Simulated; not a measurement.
# GaNi: elastic constants

The task, for GaNi: get the elastic tensor.

Program: an electronic-structure code. Level of theory: DFT PBE, scalar-relativistic, plane waves, PAW. These are calculated values, not measurements.

2 further runs of the same task are left out: 2 set aside as unsound or not needed.

## Step 1: The system as given

Symmetry: Pm-3m, No. 221, cubic system. The conventional cell has a = 2.920 Å, b = 2.920 Å, c = 2.920 Å, α = 90.00°, β = 90.00°, γ = 90.00°. Around Ga (site symmetry m-3m) lie 8 Ni at 2.53 Å. Around Ni (site symmetry m-3m) lie 8 Ga at 2.53 Å.

As a file:

```cif
data_structure
_symmetry_space_group_name_H-M 'P 1'
_symmetry_Int_Tables_number 1
_cell_length_a 2.9199
_cell_length_b 2.9199
_cell_length_c 2.9199
_cell_angle_alpha 90.000
_cell_angle_beta 90.000
_cell_angle_gamma 90.000
_cell_volume 24.89
loop_
_atom_site_label
_atom_site_type_symbol
_atom_site_fract_x
_atom_site_fract_y
_atom_site_fract_z
_atom_site_occupancy
Ga1 Ga 0.00000 0.00000 0.00000 1
Ni1 Ni 0.50000 0.50000 0.50000 1
```

It is the result of an earlier relaxation at this level (volume 12.45 Å³/atom; gap on the mesh: none (metal)).

## Step 2: Strained cells: the elastic tensor

Contents of input.yaml:

```yaml
crystal:
  lattice:
    - [2.9199119581, 0.0, 0.0]
    - [0.0, 2.9199119581, 0.0]
    - [0.0, 0.0, 2.9199119581]
  atoms:
    - { symbol: Ga, position: [0.0, 0.0, 0.0] }
    - { symbol: Ni, position: [0.5, 0.5, 0.5] }
basis:
  ecutwfc: 420
kpoints:
  mp_grid: { grid: [14, 14, 14] }
hamiltonian:
  xc: pbe
scf:
  occupations: { method: fermi_dirac, width: 0.15 }
output:
  forces: true
  stress: true
  eigenvalues: true
elastic:
  mode: relaxed_ion
  amplitude: 0.005
```

Run with:

```bash
$ dft run input.yaml --threads 1 --pin off --max-ram 2560MiB --backend cpu --events-out ev --progress --plain --runs-dir out
```

Q: Predict the outcome of this session. Wanted: C11, C12, C44; B, G, E; Poisson ratio; Debye temperature.

The runs gave:

| quantity | value |
| --- | --- |
| C11, C12, C44 (relaxed-ion) | 167, 142, 78 GPa |
| B, G, E (Hill) (relaxed-ion) | 150, 38, 106 GPa |
| Poisson ratio (relaxed-ion) | 0.38 |
| Debye temperature | 307 K |

What this shows: The tensor is positive definite (least eigenvalue 25 GPa), so the crystal resists every homogeneous strain. B/G = 3.91 lies over 1.75, which by Pugh's rule of thumb suggests ductile behaviour; Young's modulus ranges from about 36 to 199 GPa with direction. Spin polarisation is off in the runs that give these values; a magnetic solution could lie lower. In a metal such response values depend on mesh and smearing, which were not converged here.

Wall time of the runs with 2 atoms in the input: PBE cell relaxation (2 runs), 15 to 18 s each; PBE elastic-constant run, 85 s. They ran on one thread of Arm Neoverse V1. Each time covers all that its run computed. The hosts were shared, so the times are rough. The program was a development build.
